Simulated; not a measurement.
# Au2I3: what a guessed cell relaxes into, part 2 of 2

Where does this trial cell of Au2I3 go when cell and atoms are let free?

DFT PBE, scalar-relativistic, plane waves, PAW. The steps go on from the part before.

## (4) Relaxation on the finer mesh

The end of the coarse run is made exact in the group found at a tolerance of 0.06 Å and reduced to its primitive cell.

File input.yaml:

```yaml
crystal:
  lattice:
    - [5.6587519166, 0.0, 0.0]
    - [0.0, 5.6587519166, 0.0]
    - [0.0, 0.0, 5.6587519166]
  atoms:
    - { symbol: Au, position: [0.5, 0.5, 0.5] }
    - { symbol: Au, position: [0.0, 0.0, 0.0] }
    - { symbol: I, position: [0.5, 0.0, 0.0] }
    - { symbol: I, position: [0.0, 0.5, 0.0] }
    - { symbol: I, position: [0.0, 0.0, 0.5] }
basis:
  ecutwfc: 420
kpoints:
  mp_grid: { grid: [8, 8, 8] }
hamiltonian:
  xc: pbe
scf:
  occupations: { method: gaussian, width: 0.1 }
output:
  forces: true
  stress: true
  eigenvalues: true
relax:
  adjacent_minimum: "off"
  f_tol: 0.01
  max_steps: 80
  cell: { stress_tol: 0.05 }
```

Run with:

```console
> dft run input.yaml --threads 1 --pin off --max-ram 2048MiB --backend cpu --events-out ev --progress --plain --runs-dir out
```

The program printed, cut to the lines that bear on the results:

```text
Warning: RAYON_NUM_THREADS=1 ignored (pool sized by the plan → 1); use --threads N
[...]
Pseudopotentials: kind: paw
Pseudopotential: Au, paw, valence charge 19, recommended cutoff 420 eV (normal), Au.paw
Pseudopotential: I, paw, valence charge 17, recommended cutoff 420 eV (normal), I.paw
Functional definition: PBE
[...]
Crystal: 5 atoms, lattice volume = 181.202 Å³
Basis set: ecut = 420 eV, 3575 PW (Γ), exchange–correlation on 80×80×80 points (8 copies of the dense FFT grid, shifted against one another)
Bands: 54, of which v1, the nominal top of the filled ones, is band 45 counted from 1 (44 counted from 0)
Symmetry: 48 space group operations
Space group: Pm-3m (ITA 221), of the structure as read, at distance tolerance 5.7e-5 Å
k-points: 35 of 512
[...]
SCF iter   1: F=—  HF=-48834.930351 eV  |F-HF|=—  |Δ(HF+E_count)|=         —  Δρ=3.49e-3  dr2=8.20e-2  ethr=1.77e-3  ⟨swp⟩=7.4  Hψ=7854  notcnv=0  defer=51
[...]
        0.003854       0.000000       0.000000
        0.000000       0.003854      -0.000000
        0.000000      -0.000000       0.003854
  P = ⅓ Tr σ = 0.0039 GPa (0.039 kbar)
--- Band table (eV; the first three rows and the last of 35) ---
[...]
--- Relaxed structure (3 steps of the walk, 3 accepted, 1 SCFs on fresh bases) ---
  F+E_penalty+E_count = -48834.92067051 eV   max|allowed force component| = 2.296e-29 eV/Å   (the final SCF, on the basis selected at the relaxed cell)
  cell:  # Å, volume = 178.9486 Å³
    - [5.635201617848663, 4.493836536903551e-34, 6.098778157226246e-34]
    - [1.9259299443872356e-34, 5.635201617848663, 0.0]
    - [6.098778157226246e-34, 0.0, 5.635201617848663]
  atoms:
    - { symbol: Au, position: [0.5, 0.5, 0.5] }
    - { symbol: Au, position: [-5.119361419929552e-35, -2.8362113124661262e-37, -2.410779616035822e-36] }
    - { symbol: I, position: [0.5, -1.7300889009167163e-35, 4.254316969474991e-37] }
    - { symbol: I, position: [2.1129774281910686e-35, 0.5, -1.7017267877899922e-36] }
    - { symbol: I, position: [2.609314407953864e-35, 8.225012807516977e-36, 0.5] }
```

Wall time 89 s (1 thread of Arm Neoverse V1, shared host); peak memory 0.56 GiB.

The steps of the relaxation:

```
step  E - E(step 1) (eV/cell)  largest force component (eV/Å)  pressure (GPa)  volume (Å³)
   1                   0.0000                          0.0000           -0.37       181.20
   2                  -0.0027                          0.0000           -0.09       179.50
   3                  -0.0029                          0.0000            0.00       178.95
   4                  -0.0026                          0.0000            0.00       178.95
```

Step 1 is the start. Step 4 repeats the geometry before it on a plane-wave basis chosen anew for that cell, so its energy need not be comparable with the rows above.

|  | before | after | change |
| --- | --- | --- | --- |
| a (Å) | 5.659 | 5.635 | -0.4 % |
| b (Å) | 5.659 | 5.635 | -0.4 % |
| c (Å) | 5.659 | 5.635 | -0.4 % |
| volume (Å³/atom) | 36.24 | 35.79 | -1.2 % |
| shortest distance (Å) | 2.829 | 2.818 | -0.4 % |
| space group (0.01 Å) | Pm-3m | Pm-3m | same |

Forces and stress were held to the start's 48 operations: a distortion of lower symmetry was not tested.

## (5) Changed: occupations.method methfessel_paxton, occupations.width 0.2

File input.yaml:

```yaml
crystal:
  lattice:
    - [5.6352016178, 0.0, 0.0]
    - [0.0, 5.6352016178, 0.0]
    - [0.0, 0.0, 5.6352016178]
  atoms:
    - { symbol: Au, position: [0.5, 0.5, 0.5] }
    - { symbol: Au, position: [0.0, 0.0, 0.0] }
    - { symbol: I, position: [0.5, 0.0, 0.0] }
    - { symbol: I, position: [0.0, 0.5, 0.0] }
    - { symbol: I, position: [0.0, 0.0, 0.5] }
basis:
  ecutwfc: 420
kpoints:
  mp_grid: { grid: [8, 8, 8] }
hamiltonian:
  xc: pbe
scf:
  occupations: { method: methfessel_paxton, width: 0.2 }
output:
  forces: true
  eigenvalues: true
  stress: true
```

Run with:

```console
> dft run input.yaml --threads 1 --pin off --max-ram 2048MiB --backend cpu --events-out ev --progress --plain --runs-dir out
```

The program printed, cut to the lines that bear on the results:

```text
Warning: RAYON_NUM_THREADS=1 ignored (pool sized by the plan → 1); use --threads N
[...]
[... 4 set-up lines as earlier in the session ...]
[...]
Crystal: 5 atoms, lattice volume = 178.949 Å³
Basis set: ecut = 420 eV, 3431 PW (Γ), exchange–correlation on 80×80×80 points (8 copies of the dense FFT grid, shifted against one another)
Bands: 54, of which v1, the nominal top of the filled ones, is band 45 counted from 1 (44 counted from 0)
[... 1 set-up line as earlier in the session ...]
Space group: Pm-3m (ITA 221), of the structure as read, at distance tolerance 5.6e-5 Å
k-points: 35 of 512
[...]
SCF iter   1: F=—  HF=-48834.924983 eV  |F-HF|=—  |Δ(HF+E_count)|=         —  Δρ=3.79e-3  dr2=9.56e-2  ethr=1.77e-3  ⟨swp⟩=8.3  Hψ=7980  notcnv=0  defer=9
[...]
SCF converged after 7 iterations
Stability not checked: this state was not tested for a lower state beside it, because cold or Methfessel-Paxton smearing, or corrected tetrahedra, fill the levels in a way that the test cannot read (fill_not_monotonic; see scf.lower_state_search)
Free energy (F): -48834.910500 eV
[...]
E sigma→0 (E₀):  -48834.910922 eV
Entropy (-TS):   0.001687 eV (0.337 meV/atom)
Fermi energy:    6.768077 eV
[...]
--- Forces (eV/Å), atoms counted from 1 ---
  atom   1  Au     0.00000000     0.00000000    -0.00000000
  atom   2  Au    -0.00000000     0.00000000    -0.00000000
  atom   3  I      0.00000000    -0.00000000     0.00000000
  atom   4  I      0.00000000     0.00000000    -0.00000000
  atom   5  I      0.00000000     0.00000000     0.00000000
[...]
--- Stress (GPa, compression-positive) ---
       -0.005769      -0.000000      -0.000000
        0.000000      -0.005769       0.000000
       -0.000000       0.000000      -0.005769
  P = ⅓ Tr σ = -0.0058 GPa (-0.058 kbar)
--- Band table (eV; the first three rows and the last of 35) ---
[...]
```

Run time: 20 s. Hardware: 1 thread of Arm Neoverse V1, shared host; peak memory 0.53 GiB.

| run | ending | energy change | pressure (GPa) | gap (eV) | force (eV/Å) | cycles | time |
| --- | --- | --- | --- | --- | --- | --- | --- |
| step 4 | converged | 0 | 0.0 | 0.00 | 0.00 | - | 89 s |
| variant | converged | +0.6 meV/atom (σ→0) | 0.0 | 0.00 | 0.00 | 7 | 20 s |

Changing the smearing moves the energy by +0.6 meV/atom (σ→0 values).

## (6) Outcome

What follows sums up all 2 parts. Changes of volume or cell count from the first structure of part 1.

```
                              quantity                                                                      value
symmetry at the end (tolerance 0.05 Å)                                                space group Pm-3m (No. 221)
                     conventional cell  a = 5.635 Å, b = 5.635 Å, c = 5.635 Å, α = 90.00°, β = 90.00°, γ = 90.00°
                                volume                                                              35.79 Å³/atom
              energy over the elements                                                              +0.49 eV/atom
                       gap on the mesh                                                               none (metal)
```

In words: The space group Pm-3m (No. 221) is kept, and the volume per atom shrinks by 12.6 % from the first guess. With a positive formation energy it can't be a ground state. No finished test with a distortion of lower symmetry is shown, so the end may be a saddle point. Spin-orbit coupling is left out for Au, I. Spin polarisation is off in the runs that give these values; a magnetic solution could lie lower.
